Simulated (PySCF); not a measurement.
# BeC (triplet): the SCF solver's settings, part 3 of 4

PySCF 2.14.0; each run moves one setting of the base script, with the edits that it forces. Earlier steps stand in the parts before.

## 5. Convergence threshold 1e-07 hartree

Variant 3 changes convergence threshold: default → 1e-07 hartree.

input.py

```python
from pyscf import gto, scf, mcscf, mrpt

mol = gto.M(
    atom='Be 0 0 0; C 0 0 1.67',
    basis='cc-pvtz-dk',
    charge=0,
    spin=2,
    verbose=4,
)
mf = scf.ROHF(mol)
mf = mf.sfx2c1e()
mf.conv_tol = 1e-07
mf.kernel()
mc = mcscf.CASSCF(mf, 6, 4)
mc.kernel()
mc.analyze()
mrpt.NEVPT(mc).kernel()
mf.dip_moment()
print('orbital energies (hartree):', mf.mo_energy[..., max(0, mol.nelec[1]-3):mol.nelec[0]+3].round(4))
```

Run with:

```
$ OMP_NUM_THREADS=1 python input.py
```

Output:

```text
[lines on the frontier levels of each cycle are left out]
PySCF version 2.14.0

[INPUT] verbose = 4
[INPUT] num. atoms = 2
[INPUT] num. electrons = 10
[INPUT] charge = 0
[INPUT] spin (= nelec alpha-beta = 2S) = 2
[INPUT] symmetry False subgroup None
[INPUT] Mole.unit = angstrom
[INPUT] Symbol           X                Y                Z      unit          X                Y                Z       unit  Magmom
[INPUT]  1 Be     0.000000000000   0.000000000000   0.000000000000 AA    0.000000000000   0.000000000000   0.000000000000 Bohr   0.0
[INPUT]  2 C      0.000000000000   0.000000000000   1.670000000000 AA    0.000000000000   0.000000000000   3.155842628024 Bohr   0.0

nuclear repulsion = 7.60494195334132
number of shells = 18
number of NR pGTOs = 85
number of NR cGTOs = 60
basis = cc-pvtz-dk
ecp = {}

******** <class 'pyscf.x2c.sfx2c1e.sfX2C1eROHF'> ********
method = sfX2C1eROHF
initial guess = minao
damping factor = 0
level_shift factor = 0
DIIS = <class 'pyscf.scf.diis.CDIIS'>
diis_start_cycle = 1
diis_space = 8
diis_damp = 0
SCF conv_tol = 1e-07
SCF conv_tol_grad = None
SCF max_cycles = 50
direct_scf = True
direct_scf_tol = 1e-13
num. doubly occ = 4  num. singly occ = 2

******** <class 'pyscf.x2c.sfx2c1e.SpinFreeX2CHelper'> ********
approx = 1e
xuncontract = 1
Set gradient conv threshold to 0.000316228
init E= -52.2191319443234
cycle= 1 E= -52.2530536286816  delta_E= -0.0339  |g|= 0.202  |ddm|= 0.746
cycle= 2 E= -52.2722307097505  delta_E= -0.0192  |g|= 0.188  |ddm|= 0.289
cycle= 3 E= -52.2858829110115  delta_E= -0.0137  |g|= 0.0314  |ddm|= 0.115
cycle= 4 E= -52.286328842624  delta_E= -0.000446  |g|= 0.0208  |ddm|= 0.0441
cycle= 5 E= -52.2865636224003  delta_E= -0.000235  |g|= 0.00283  |ddm|= 0.0236
cycle= 6 E= -52.2865807650194  delta_E= -1.71e-05  |g|= 0.00165  |ddm|= 0.00689
cycle= 7 E= -52.2865890761661  delta_E= -8.31e-06  |g|= 0.000928  |ddm|= 0.0045
cycle= 8 E= -52.2865927712406  delta_E= -3.7e-06  |g|= 0.000323  |ddm|= 0.00407
cycle= 9 E= -52.2865930707026  delta_E= -2.99e-07  |g|= 0.000113  |ddm|= 0.00135
cycle= 10 E= -52.2865930849703  delta_E= -1.43e-08  |g|= 7.84e-06  |ddm|= 0.000273
Extra cycle  E= -52.2865930849921  delta_E= -2.18e-11  |g|= 6.19e-06  |ddm|= 1.68e-05
converged SCF energy = -52.2865930849921

******** <class 'pyscf.mcscf.mc1step.CASSCF'> ********
CAS (3e+1e, 6o), ncore = 3, nvir = 51
max_cycle_macro = 50
max_cycle_micro = 4
conv_tol = 1e-07
conv_tol_grad = None
orbital rotation max_stepsize = 0.02
orbital rotation threshold for CI restart = 0.01
augmented hessian ah_max_cycle = 30
augmented hessian ah_conv_tol = 1e-12
augmented hessian ah_linear dependence = 1e-14
augmented hessian ah_level shift = 1e-08
augmented hessian ah_start_tol = 2.5
augmented hessian ah_start_cycle = 3
augmented hessian ah_grad_trust_region = 3
kf_trust_region = 3
kf_interval = 4
ci_response_space = 4
ci_grad_trust_region = 3
with_dep4 0
natorb = False
canonicalization = True
sorting_mo_energy = False
ao2mo_level = 2
internal_rotation = False
******** <class 'pyscf.fci.direct_spin1.FCISolver'> ********
max. cycles = 50
conv_tol = 1e-08
davidson only = False
linear dependence = 1e-12
level shift = 0.001
max iter space = 12
nroots = 1
pspace_size = 400
spin = None
CASCI E = -52.3339961048281  S^2 = 2.0000000
Set conv_tol_grad to 0.000316228
macro iter   1 ( 21 JK    4 micro), CASSCF E = -52.3707558453229  dE = -3.67597405e-02  S^2 = 2.0000000
               |grad[o]|=0.116  |grad[c]|=0.0324  |ddm|=0.196  |maxRot[o]|=0.241
macro iter   2 ( 19 JK    4 micro), CASSCF E = -52.3753458704707  dE = -4.59002515e-03  S^2 = 2.0000001
               |grad[o]|=0.0344  |grad[c]|=0.00576  |ddm|=0.00829  |maxRot[o]|=0.265
macro iter   3 ( 12 JK    4 micro), CASSCF E = -52.3753935533844  dE = -4.76829137e-05  S^2 = 2.0000023
               |grad[o]|=0.00271  |grad[c]|=0.000736  |ddm|=0.00922  |maxRot[o]|=0.031
macro iter   4 (  3 JK    1 micro), CASSCF E = -52.3753939369628  dE = -3.83578396e-07  S^2 = 2.0000021
               |grad[o]|=0.000166  |grad[c]|=0.000261  |ddm|=0.000589  |maxRot[o]|=0.00182
macro iter   5 (  3 JK    1 micro), CASSCF E = -52.3753940629720  dE = -1.26009205e-07  S^2 = 2.0000019
               |grad[o]|=9.95e-05  |grad[c]|=0.000152  |ddm|=0.000153  |maxRot[o]|=0.00106
macro iter   6 (  3 JK    1 micro), CASSCF E = -52.3753941023501  dE = -3.93781008e-08  S^2 = 2.0000017
               |grad[o]|=4.46e-05  |grad[c]|=0.000104  |ddm|=0.000167  |maxRot[o]|=0.000501
1-step CASSCF converged in   6 macro ( 61 JK  15 micro) steps
CASSCF canonicalization
Density matrix diagonal elements [1.49323106 0.98393101 0.98393101 0.50051491 0.019196   0.019196  ]
CASSCF energy = -52.3753941023501
CASCI E = -52.3753941023501  E(CI) = -3.66366073277468  S^2 = 2.0000017
Natural occ [1.51044001 0.9889338  0.9889338  0.48330596 0.01419321 0.01419321]
Natural orbital (expansion on meta-Lowdin AOs) in CAS space
               #1        #2        #3        #4        #5
0 Be 1s         -0.00065   0.00000  -0.00000  -0.00135  -0.00000
0 Be 2s          0.64442  -0.00000   0.00000   0.57524   0.00000
0 Be 3s          0.00931  -0.00000   0.00000  -0.02752   0.00000
0 Be 4s         -0.01743   0.00000  -0.00000  -0.03460  -0.00000
0 Be 2px        -0.00000   0.17876   0.05057  -0.00000   0.16561
0 Be 2py        -0.00000  -0.05057   0.17876  -0.00000   0.77310
0 Be 2pz        -0.10844   0.00000   0.00000  -0.30095  -0.00000
0 Be 3px        -0.00000   0.01992   0.00564  -0.00000   0.00945
0 Be 3py         0.00000  -0.00564   0.01992   0.00000   0.04414
0 Be 3pz         0.04385  -0.00000   0.00000  -0.02893   0.00000
0 Be 4px        -0.00000   0.01730   0.00489   0.00000   0.00204
0 Be 4py        -0.00000  -0.00489   0.01730  -0.00000   0.00954
0 Be 4pz        -0.02238   0.00000  -0.00000  -0.09174  -0.00000
0 Be 3dxy       -0.00000  -0.00000   0.00000  -0.00000   0.00000
0 Be 3dyz        0.00000  -0.00707   0.02501   0.00000   0.01887
0 Be 3dz^2       0.07166  -0.00000  -0.00000   0.15891   0.00000
0 Be 3dxz        0.00000   0.02501   0.00707  -0.00000   0.00404
0 Be 3dx2-y2    -0.00000  -0.00000   0.00000  -0.00000   0.00000
0 Be 4dxy        0.00000   0.00000   0.00000   0.00000   0.00000
0 Be 4dyz       -0.00000   0.00301  -0.01066  -0.00000  -0.00709
0 Be 4dz^2       0.00124   0.00000  -0.00000   0.00463  -0.00000
0 Be 4dxz        0.00000  -0.01066  -0.00301   0.00000  -0.00152
0 Be 4dx2-y2    -0.00000  -0.00000  -0.00000   0.00000   0.00000
0 Be 4f-3        0.00000   0.00000  -0.00000  -0.00000  -0.00000
0 Be 4f-2        0.00000   0.00000   0.00000   0.00000   0.00000
0 Be 4f-1        0.00000   0.00327  -0.01155   0.00000  -0.04261
0 Be 4f+0        0.03124   0.00000  -0.00000   0.08439   0.00000
0 Be 4f+1        0.00000  -0.01155  -0.00327   0.00000  -0.00913
0 Be 4f+2        0.00000  -0.00000   0.00000   0.00000  -0.00000
0 Be 4f+3        0.00000   0.00000  -0.00000   0.00000   0.00000
1 C 1s          -0.00148  -0.00000   0.00000   0.00142  -0.00000
1 C 2s          -0.44695   0.00000  -0.00000   0.04604  -0.00000
1 C 3s           0.09601  -0.00000  -0.00000   0.16376   0.00000
1 C 4s          -0.00053   0.00000  -0.00000   0.02107  -0.00000
1 C 2px         -0.00000   0.93561   0.26466   0.00000  -0.04816
1 C 2py         -0.00000  -0.26466   0.93561   0.00000  -0.22483
1 C 2pz         -0.59557   0.00000  -0.00000   0.69770   0.00000
1 C 3px          0.00000  -0.10921  -0.03089   0.00000  -0.08858
1 C 3py          0.00000   0.03089  -0.10921   0.00000  -0.41351
1 C 3pz          0.01121  -0.00000  -0.00000   0.08403  -0.00000
1 C 4px         -0.00000   0.01782   0.00504  -0.00000   0.01954
1 C 4py         -0.00000  -0.00504   0.01782  -0.00000   0.09124
1 C 4pz         -0.01489  -0.00000   0.00000  -0.06827  -0.00000
1 C 3dxy        -0.00000   0.00000   0.00000  -0.00000   0.00000
1 C 3dyz         0.00000   0.01563  -0.05525   0.00000  -0.32926
1 C 3dz^2        0.00056  -0.00000   0.00000  -0.07404   0.00000
1 C 3dxz         0.00000  -0.05525  -0.01563   0.00000  -0.07053
1 C 3dx2-y2     -0.00000  -0.00000   0.00000  -0.00000   0.00000
1 C 4dxy        -0.00000  -0.00000   0.00000   0.00000   0.00000
1 C 4dyz         0.00000   0.01034  -0.03655   0.00000  -0.12200
1 C 4dz^2       -0.00026  -0.00000   0.00000  -0.03147  -0.00000
1 C 4dxz         0.00000  -0.03655  -0.01034   0.00000  -0.02613
1 C 4dx2-y2     -0.00000  -0.00000   0.00000  -0.00000   0.00000
1 C 4f-3         0.00000  -0.00000  -0.00000   0.00000  -0.00000
1 C 4f-2        -0.00000   0.00000   0.00000   0.00000   0.00000
1 C 4f-1        -0.00000  -0.00557   0.01969   0.00000   0.03210
1 C 4f+0        -0.00105   0.00000  -0.00000   0.02354   0.00000
1 C 4f+1        -0.00000   0.01969   0.00557  -0.00000   0.00688
1 C 4f+2         0.00000  -0.00000  -0.00000   0.00000   0.00000
1 C 4f+3         0.00000   0.00000   0.00000  -0.00000  -0.00000
               #6
0 Be 1s         -0.00000
0 Be 2s         -0.00000
0 Be 3s          0.00000
0 Be 4s         -0.00000
0 Be 2px        -0.77310
0 Be 2py         0.16561
0 Be 2pz         0.00000
0 Be 3px        -0.04414
0 Be 3py         0.00945
0 Be 3pz         0.00000
0 Be 4px        -0.00954
0 Be 4py         0.00204
0 Be 4pz        -0.00000
0 Be 3dxy        0.00000
0 Be 3dyz        0.00404
0 Be 3dz^2       0.00000
0 Be 3dxz       -0.01887
0 Be 3dx2-y2     0.00000
0 Be 4dxy       -0.00000
0 Be 4dyz       -0.00152
0 Be 4dz^2       0.00000
0 Be 4dxz        0.00709
0 Be 4dx2-y2     0.00000
0 Be 4f-3       -0.00000
0 Be 4f-2       -0.00000
0 Be 4f-1       -0.00913
0 Be 4f+0       -0.00000
0 Be 4f+1        0.04261
0 Be 4f+2        0.00000
0 Be 4f+3       -0.00000
1 C 1s          -0.00000
1 C 2s           0.00000
1 C 3s          -0.00000
1 C 4s          -0.00000
1 C 2px          0.22483
1 C 2py         -0.04816
1 C 2pz          0.00000
1 C 3px          0.41351
1 C 3py         -0.08858
1 C 3pz          0.00000
1 C 4px         -0.09124
[... 130 lines left out ...]
pop of  1 C 3s            0.02876
pop of  1 C 4s            0.00089
pop of  1 C 2px           0.93570
pop of  1 C 2py           0.93570
pop of  1 C 2pz           0.93751
pop of  1 C 3px           0.01528
pop of  1 C 3py           0.01528
pop of  1 C 3pz           0.00423
pop of  1 C 4px           0.00046
pop of  1 C 4py           0.00046
pop of  1 C 4pz           0.00407
pop of  1 C 3dxy          0.00000
pop of  1 C 3dyz          0.00487
pop of  1 C 3dz^2         0.00774
pop of  1 C 3dxz          0.00487
pop of  1 C 3dx2-y2       0.00000
pop of  1 C 4dxy          0.00000
pop of  1 C 4dyz          0.00165
pop of  1 C 4dz^2         0.00096
pop of  1 C 4dxz          0.00165
pop of  1 C 4dx2-y2       0.00000
pop of  1 C 4f-3          0.00000
pop of  1 C 4f-2          0.00000
pop of  1 C 4f-1          0.00043
pop of  1 C 4f+0          0.00076
pop of  1 C 4f+1          0.00043
pop of  1 C 4f+2          0.00000
pop of  1 C 4f+3          0.00000
 ** Mulliken atomic charges  **
charge of    0Be =      0.74405
charge of    1C =     -0.74405
Mulliken spin population analysis on meta-Lowdin AOs:
 ** Mulliken pop on meta-lowdin orthogonal AOs  **
 ** Mulliken pop  **
pop of  0 Be 1s          -0.00000
pop of  0 Be 2s          -0.29235
pop of  0 Be 3s           0.00030
pop of  0 Be 4s          -0.00047
pop of  0 Be 2px          0.04114
pop of  0 Be 2py          0.04114
pop of  0 Be 2pz         -0.02396
pop of  0 Be 3px          0.00044
pop of  0 Be 3py          0.00044
pop of  0 Be 3pz          0.00144
pop of  0 Be 4px          0.00030
pop of  0 Be 4py          0.00030
pop of  0 Be 4pz         -0.00135
pop of  0 Be 3dxy         0.00000
pop of  0 Be 3dyz         0.00063
pop of  0 Be 3dz^2       -0.00869
pop of  0 Be 3dxz         0.00063
pop of  0 Be 3dx2-y2     -0.00000
pop of  0 Be 4dxy         0.00000
pop of  0 Be 4dyz         0.00011
pop of  0 Be 4dz^2       -0.00000
pop of  0 Be 4dxz         0.00011
pop of  0 Be 4dx2-y2      0.00000
pop of  0 Be 4f-3         0.00000
pop of  0 Be 4f-2         0.00000
pop of  0 Be 4f-1         0.00016
pop of  0 Be 4f+0        -0.00195
pop of  0 Be 4f+1         0.00016
pop of  0 Be 4f+2         0.00000
pop of  0 Be 4f+3         0.00000
pop of  1 C 1s            0.00000
pop of  1 C 2s            0.03828
pop of  1 C 3s           -0.01233
pop of  1 C 4s            0.00004
pop of  1 C 2px           0.85592
pop of  1 C 2py           0.85592
pop of  1 C 2pz           0.46079
pop of  1 C 3px           0.01468
pop of  1 C 3py           0.01468
pop of  1 C 3pz          -0.00042
pop of  1 C 4px           0.00044
pop of  1 C 4py           0.00044
pop of  1 C 4pz          -0.00064
pop of  1 C 3dxy          0.00000
pop of  1 C 3dyz          0.00456
pop of  1 C 3dz^2         0.00040
pop of  1 C 3dxz          0.00456
pop of  1 C 3dx2-y2       0.00000
pop of  1 C 4dxy          0.00000
pop of  1 C 4dyz          0.00159
pop of  1 C 4dz^2         0.00006
pop of  1 C 4dxz          0.00159
pop of  1 C 4dx2-y2       0.00000
pop of  1 C 4f-3          0.00000
pop of  1 C 4f-2          0.00000
pop of  1 C 4f-1          0.00041
pop of  1 C 4f+0          0.00006
pop of  1 C 4f+1          0.00041
pop of  1 C 4f+2         -0.00000
pop of  1 C 4f+3          0.00000
 ** Mulliken atomic charges  **
charge of    0Be =      4.24144
charge of    1C =      3.75856
spop of 0 Be 1s        -0.00000
spop of 0 Be 2s        -0.29235
spop of 0 Be 3s         0.00030
spop of 0 Be 4s        -0.00047
spop of 0 Be 2px        0.04114
spop of 0 Be 2py        0.04114
spop of 0 Be 2pz       -0.02396
spop of 0 Be 3px        0.00044
spop of 0 Be 3py        0.00044
spop of 0 Be 3pz        0.00144
spop of 0 Be 4px        0.00030
spop of 0 Be 4py        0.00030
spop of 0 Be 4pz       -0.00135
spop of 0 Be 3dxy       0.00000
spop of 0 Be 3dyz       0.00063
spop of 0 Be 3dz^2     -0.00869
spop of 0 Be 3dxz       0.00063
spop of 0 Be 3dx2-y2   -0.00000
spop of 0 Be 4dxy       0.00000
spop of 0 Be 4dyz       0.00011
spop of 0 Be 4dz^2     -0.00000
spop of 0 Be 4dxz       0.00011
spop of 0 Be 4dx2-y2    0.00000
spop of 0 Be 4f-3       0.00000
spop of 0 Be 4f-2       0.00000
spop of 0 Be 4f-1       0.00016
spop of 0 Be 4f+0      -0.00195
spop of 0 Be 4f+1       0.00016
spop of 0 Be 4f+2       0.00000
spop of 0 Be 4f+3       0.00000
spop of 1 C 1s          0.00000
spop of 1 C 2s          0.03828
spop of 1 C 3s         -0.01233
spop of 1 C 4s          0.00004
spop of 1 C 2px         0.85592
spop of 1 C 2py         0.85592
spop of 1 C 2pz         0.46079
spop of 1 C 3px         0.01468
spop of 1 C 3py         0.01468
spop of 1 C 3pz        -0.00042
spop of 1 C 4px         0.00044
spop of 1 C 4py         0.00044
spop of 1 C 4pz        -0.00064
spop of 1 C 3dxy        0.00000
spop of 1 C 3dyz        0.00456
spop of 1 C 3dz^2       0.00040
spop of 1 C 3dxz        0.00456
spop of 1 C 3dx2-y2     0.00000
spop of 1 C 4dxy        0.00000
spop of 1 C 4dyz        0.00159
spop of 1 C 4dz^2       0.00006
spop of 1 C 4dxz        0.00159
spop of 1 C 4dx2-y2     0.00000
spop of 1 C 4f-3        0.00000
spop of 1 C 4f-2        0.00000
spop of 1 C 4f-1        0.00041
spop of 1 C 4f+0        0.00006
spop of 1 C 4f+1        0.00041
spop of 1 C 4f+2       -0.00000
spop of 1 C 4f+3        0.00000
Mulliken atomic spins:
spin of  0Be =     -0.24144
spin of  1C =      2.24144

******** <class 'pyscf.mrpt.nevpt2.NEVPT'> ********
NEVPT2 (3e+1e, 6o), ncore = 3, nvir = 51
root = 0
Natural occ [1.51044001 0.9889338  0.9889338  0.48330596 0.01419321 0.01419321]
Natural orbital (expansion on meta-Lowdin AOs) in CAS space
               #1        #2        #3        #4        #5
0 Be 1s         -0.00065   0.00000  -0.00000  -0.00135  -0.00000
0 Be 2s          0.64442  -0.00000   0.00000   0.57524   0.00000
0 Be 3s          0.00931  -0.00000   0.00000  -0.02752   0.00000
0 Be 4s         -0.01743   0.00000  -0.00000  -0.03460  -0.00000
0 Be 2px        -0.00000   0.17876   0.05057  -0.00000   0.16561
0 Be 2py        -0.00000  -0.05057   0.17876  -0.00000   0.77310
0 Be 2pz        -0.10844   0.00000   0.00000  -0.30095  -0.00000
0 Be 3px        -0.00000   0.01992   0.00564  -0.00000   0.00945
0 Be 3py         0.00000  -0.00564   0.01992   0.00000   0.04414
0 Be 3pz         0.04385  -0.00000   0.00000  -0.02893   0.00000
0 Be 4px        -0.00000   0.01730   0.00489   0.00000   0.00204
0 Be 4py        -0.00000  -0.00489   0.01730  -0.00000   0.00954
0 Be 4pz        -0.02238   0.00000  -0.00000  -0.09174  -0.00000
0 Be 3dxy       -0.00000  -0.00000   0.00000  -0.00000   0.00000
0 Be 3dyz        0.00000  -0.00707   0.02501   0.00000   0.01887
0 Be 3dz^2       0.07166  -0.00000  -0.00000   0.15891   0.00000
0 Be 3dxz        0.00000   0.02501   0.00707  -0.00000   0.00404
0 Be 3dx2-y2    -0.00000  -0.00000   0.00000  -0.00000   0.00000
0 Be 4dxy        0.00000   0.00000   0.00000   0.00000   0.00000
0 Be 4dyz       -0.00000   0.00301  -0.01066  -0.00000  -0.00709
0 Be 4dz^2       0.00124   0.00000  -0.00000   0.00463  -0.00000
0 Be 4dxz        0.00000  -0.01066  -0.00301   0.00000  -0.00152
0 Be 4dx2-y2    -0.00000  -0.00000  -0.00000   0.00000   0.00000
0 Be 4f-3        0.00000   0.00000  -0.00000  -0.00000  -0.00000
0 Be 4f-2        0.00000   0.00000   0.00000   0.00000   0.00000
0 Be 4f-1        0.00000   0.00327  -0.01155   0.00000  -0.04261
0 Be 4f+0        0.03124   0.00000  -0.00000   0.08439   0.00000
0 Be 4f+1        0.00000  -0.01155  -0.00327   0.00000  -0.00913
0 Be 4f+2        0.00000  -0.00000   0.00000   0.00000  -0.00000
0 Be 4f+3        0.00000   0.00000  -0.00000   0.00000   0.00000
1 C 1s          -0.00148  -0.00000   0.00000   0.00142  -0.00000
1 C 2s          -0.44695   0.00000  -0.00000   0.04604  -0.00000
1 C 3s           0.09601  -0.00000  -0.00000   0.16376   0.00000
1 C 4s          -0.00053   0.00000  -0.00000   0.02107  -0.00000
1 C 2px         -0.00000   0.93561   0.26466   0.00000  -0.04816
1 C 2py         -0.00000  -0.26466   0.93561   0.00000  -0.22483
1 C 2pz         -0.59557   0.00000  -0.00000   0.69770   0.00000
1 C 3px          0.00000  -0.10921  -0.03089   0.00000  -0.08858
1 C 3py          0.00000   0.03089  -0.10921   0.00000  -0.41351
1 C 3pz          0.01121  -0.00000  -0.00000   0.08403  -0.00000
1 C 4px         -0.00000   0.01782   0.00504  -0.00000   0.01954
1 C 4py         -0.00000  -0.00504   0.01782  -0.00000   0.09124
1 C 4pz         -0.01489  -0.00000   0.00000  -0.06827  -0.00000
1 C 3dxy        -0.00000   0.00000   0.00000  -0.00000   0.00000
1 C 3dyz         0.00000   0.01563  -0.05525   0.00000  -0.32926
1 C 3dz^2        0.00056  -0.00000   0.00000  -0.07404   0.00000
1 C 3dxz         0.00000  -0.05525  -0.01563   0.00000  -0.07053
1 C 3dx2-y2     -0.00000  -0.00000   0.00000  -0.00000   0.00000
1 C 4dxy        -0.00000  -0.00000   0.00000   0.00000   0.00000
1 C 4dyz         0.00000   0.01034  -0.03655   0.00000  -0.12200
1 C 4dz^2       -0.00026  -0.00000   0.00000  -0.03147  -0.00000
1 C 4dxz         0.00000  -0.03655  -0.01034   0.00000  -0.02613
1 C 4dx2-y2     -0.00000  -0.00000   0.00000  -0.00000   0.00000
1 C 4f-3         0.00000  -0.00000  -0.00000   0.00000  -0.00000
1 C 4f-2        -0.00000   0.00000   0.00000   0.00000   0.00000
1 C 4f-1        -0.00000  -0.00557   0.01969   0.00000   0.03210
1 C 4f+0        -0.00105   0.00000  -0.00000   0.02354   0.00000
1 C 4f+1        -0.00000   0.01969   0.00557  -0.00000   0.00688
1 C 4f+2         0.00000  -0.00000  -0.00000   0.00000   0.00000
1 C 4f+3         0.00000   0.00000   0.00000  -0.00000  -0.00000
               #6
0 Be 1s         -0.00000
0 Be 2s         -0.00000
0 Be 3s          0.00000
0 Be 4s         -0.00000
0 Be 2px        -0.77310
0 Be 2py         0.16561
0 Be 2pz         0.00000
0 Be 3px        -0.04414
0 Be 3py         0.00945
0 Be 3pz         0.00000
0 Be 4px        -0.00954
0 Be 4py         0.00204
0 Be 4pz        -0.00000
0 Be 3dxy        0.00000
0 Be 3dyz        0.00404
0 Be 3dz^2       0.00000
0 Be 3dxz       -0.01887
0 Be 3dx2-y2     0.00000
0 Be 4dxy       -0.00000
0 Be 4dyz       -0.00152
0 Be 4dz^2       0.00000
0 Be 4dxz        0.00709
0 Be 4dx2-y2     0.00000
0 Be 4f-3       -0.00000
0 Be 4f-2       -0.00000
0 Be 4f-1       -0.00913
0 Be 4f+0       -0.00000
0 Be 4f+1        0.04261
0 Be 4f+2        0.00000
0 Be 4f+3       -0.00000
1 C 1s          -0.00000
1 C 2s           0.00000
1 C 3s          -0.00000
1 C 4s          -0.00000
1 C 2px          0.22483
1 C 2py         -0.04816
1 C 2pz          0.00000
1 C 3px          0.41351
1 C 3py         -0.08858
1 C 3pz          0.00000
1 C 4px         -0.09124
1 C 4py          0.01954
1 C 4pz          0.00000
1 C 3dxy         0.00000
1 C 3dyz        -0.07053
1 C 3dz^2        0.00000
1 C 3dxz         0.32926
1 C 3dx2-y2     -0.00000
1 C 4dxy         0.00000
1 C 4dyz        -0.02613
1 C 4dz^2        0.00000
1 C 4dxz         0.12200
1 C 4dx2-y2      0.00000
1 C 4f-3         0.00000
1 C 4f-2        -0.00000
1 C 4f-1         0.00688
1 C 4f+0        -0.00000
1 C 4f+1        -0.03210
1 C 4f+2        -0.00000
1 C 4f+3        -0.00000
<CAS-nat-orb|mo-hf>  4      4        0.98438298
<CAS-nat-orb|mo-hf>  5      5        0.98418326
<CAS-nat-orb|mo-hf>  6      6        0.98418326
<CAS-nat-orb|mo-hf>  7      7        0.93824402
<CAS-nat-orb|mo-hf>  8      8        0.41735188
<CAS-nat-orb|mo-hf>  8      9        0.56253745
<CAS-nat-orb|mo-hf>  8      12       0.41094394
<CAS-nat-orb|mo-hf>  8      21       0.43258785
<CAS-nat-orb|mo-hf>  9      8        0.56253745
<CAS-nat-orb|mo-hf>  9      9       -0.41735188
<CAS-nat-orb|mo-hf>  9      13      -0.41094394
<CAS-nat-orb|mo-hf>  9      20      -0.43258785
Sr    (-1)',   E = -0.01135311868858
Si    (+1)',   E = -0.00620109449656
Sijrs (0)  ,   E = -0.02372705452386
Sijr  (+1) ,   E = -0.00496272120140
Srsi  (-1) ,   E = -0.02383978891664
Srs   (-2) ,   E = -0.01302812887645
Sij   (+2) ,   E = -0.00088536991707
Sir   (0)' ,   E = -0.03422823961483
Nevpt2 Energy = -0.118225516235378
Dipole moment(X, Y, Z, Debye):  0.00000,  0.00000, -4.33833
orbital energies (hartree): [-4.749  -0.7291 -0.3175 -0.1173 -0.1173 -0.0303  0.0906  0.0906]
```

Run time: 2.7 s. Hardware: 1 thread of Intel Xeon Platinum 8488C, shared host; peak memory 0.14 GiB.

This run: E(SCF) = -52.286593 Eh (no change), 10 cycles, E(CAS) − E(SCF) = -0.08880 Eh, NEVPT2 = -0.11823 Eh, μ = 4.34 D (of the SCF density).

Natural occupations of the active orbitals: 1.51, 0.99, 0.99, 0.48, 0.01, 0.01. 2 lie more than 0.1 from a whole number, so several configurations matter.

(Continued in part 4 of 4.)
